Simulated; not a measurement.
# SrB2: a trial structure relaxed, part 2 of 2

The task: take a trial cell of SrB2 to zero force and stress.

DFT PBE, scalar-relativistic, plane waves, PAW.

## 4. Full relaxation

The end of the coarse run is made exact in the group found at a tolerance of 0.06 Å and reduced to its primitive cell.

File input.yaml:

```yaml
crystal:
  lattice:
    - [3.306518411, 0.0, 0.0]
    - [-1.6532592055, 2.863528942, 0.0]
    - [0.0, 0.0, 4.406492925]
  atoms:
    - { symbol: Sr, position: [0.0, 0.0, 0.0] }
    - { symbol: B, position: [0.3333333333, 0.6666666667, 0.5] }
    - { symbol: B, position: [0.6666666667, 0.3333333333, 0.5] }
basis:
  ecutwfc: 420
kpoints:
  mp_grid: { grid: [18, 18, 10] }
hamiltonian:
  xc: pbe
scf:
  occupations: { method: gaussian, width: 0.1 }
output:
  forces: true
  stress: true
  eigenvalues: true
relax:
  adjacent_minimum: "off"
  f_tol: 0.01
  max_steps: 80
  cell: { stress_tol: 0.05 }
```

On the command line:

```
$ dft run input.yaml --threads 1 --pin off --max-ram 2048MiB --backend cpu --events-out ev --progress --plain --runs-dir out
```

The log of the run, cut to the lines that bear on the results:

```text
Warning: RAYON_NUM_THREADS=1 ignored (pool sized by the plan → 1); use --threads N
[...]
Pseudopotentials: kind: paw
Pseudopotential: Sr, paw, valence charge 10, recommended cutoff 420 eV (normal), Sr.paw
Pseudopotential: B, paw, valence charge 3, recommended cutoff 420 eV (normal), B.paw
Functional definition: PBE
[...]
Crystal: 3 atoms, lattice volume = 41.722 Å³
Basis set: ecut = 420 eV, 855 PW (Γ), exchange–correlation on 48×48×60 points (8 copies of the dense FFT grid, shifted against one another)
Bands: 12, of which v1, the nominal top of the filled ones, is band 8 counted from 1 (7 counted from 0)
Symmetry: 24 space group operations
Space group: P6/mmm (ITA 191), of the structure as read, at distance tolerance 3.5e-5 Å
k-points: 222 of 3240
[...]
SCF iter   1: F=—  HF=-3855.534505 eV  |F-HF|=—  |Δ(HF+E_count)|=         —  Δρ=5.49e-3  dr2=4.00e-2  ethr=1.77e-3  ⟨swp⟩=7.2  Hψ=20673  notcnv=0
[...]
--- Stress (GPa, compression-positive) ---
       -0.046095      -0.000000       0.000000
       -0.000000      -0.046095       0.000000
        0.000000       0.000000      -0.006142
  P = ⅓ Tr σ = -0.0328 GPa (-0.328 kbar)
--- Band table (eV; the first three rows and the last of 222) ---
  k-point 0: bands = ["-24.7315", "-6.7622", "-6.1600", "-6.1600", "0.0149", "8.5544", "9.8938", "10.3549", "10.3549", "15.3184", "15.3184", "15.8786"]
[...]
--- Relaxed structure (3 steps of the walk, 2 accepted, 1 SCFs on fresh bases) ---
  F+E_penalty+E_count = -3855.52707482 eV   max|allowed force component| = 1.110e-16 eV/Å   (the final SCF, on the basis selected at the relaxed cell)
  cell:  # Å, volume = 41.7922 Å³
    - [3.305458069091288, 0.0, 0.0]
    - [-1.652729034545644, 2.8626106589773133, 0.0]
    - [0.0, 0.0, 4.416730678585996]
  atoms:
    - { symbol: Sr, position: [-1.036833980896824e-34, -2.61555853396254e-35, 0.0] }
    - { symbol: B, position: [0.33333333333333337, 0.6666666666666667, 0.5] }
    - { symbol: B, position: [0.6666666666666667, 0.33333333333333337, 0.5] }
```

It took 31 s on 1 thread of Arm Neoverse V1, shared host; peak memory 0.39 GiB.

The steps of the relaxation:

```
step  E - E(step 1) (eV/cell)  largest force component (eV/Å)  pressure (GPa)  volume (Å³)
   1                   0.0000                          0.0000            0.15        41.72
   2                   0.0006                          0.0000           -0.50        41.98
   3                  -0.0001                          0.0000           -0.03        41.79
   4                  -0.0002                          0.0000           -0.03        41.79
```

Step 1 is the start. Step 4 repeats the geometry before it on a plane-wave basis chosen anew for that cell, so its energy need not be comparable with the rows above. Step 2 was tried and not accepted.

|  | before | after | change |
| --- | --- | --- | --- |
| a (Å) | 3.307 | 3.305 | 0.0 % |
| b (Å) | 3.307 | 3.305 | 0.0 % |
| c (Å) | 4.406 | 4.417 | +0.2 % |
| volume (Å³/atom) | 13.91 | 13.93 | +0.2 % |
| shortest distance (Å) | 1.909 | 1.908 | 0.0 % |
| space group (0.01 Å) | P6/mmm | P6/mmm | same |

Forces and stress were held to the start's 24 operations: a distortion of lower symmetry was not tested.

## 5. Summary of results

This closing draws on all 2 parts. Changes of volume or cell count from the first structure of part 1.

| quantity | value |
| --- | --- |
| symmetry at the end (tolerance 0.05 Å) | space group P6/mmm (No. 191) |
| conventional cell | a = 3.305 Å, b = 3.305 Å, c = 4.417 Å, α = 90.00°, β = 90.00°, γ = 120.00° |
| volume | 13.93 Å³/atom |
| energy over the elements | +0.18 eV/atom |
| gap on the mesh | none (metal) |

What this shows: The symmetry goes from space group P-3m1 (No. 164) to space group P6/mmm (No. 191), and the volume per atom shrinks by 41.3 % from the first guess. The formation energy is positive, so the separate elements lie lower. No finished test with a distortion of lower symmetry is shown, so the end may be a saddle point.
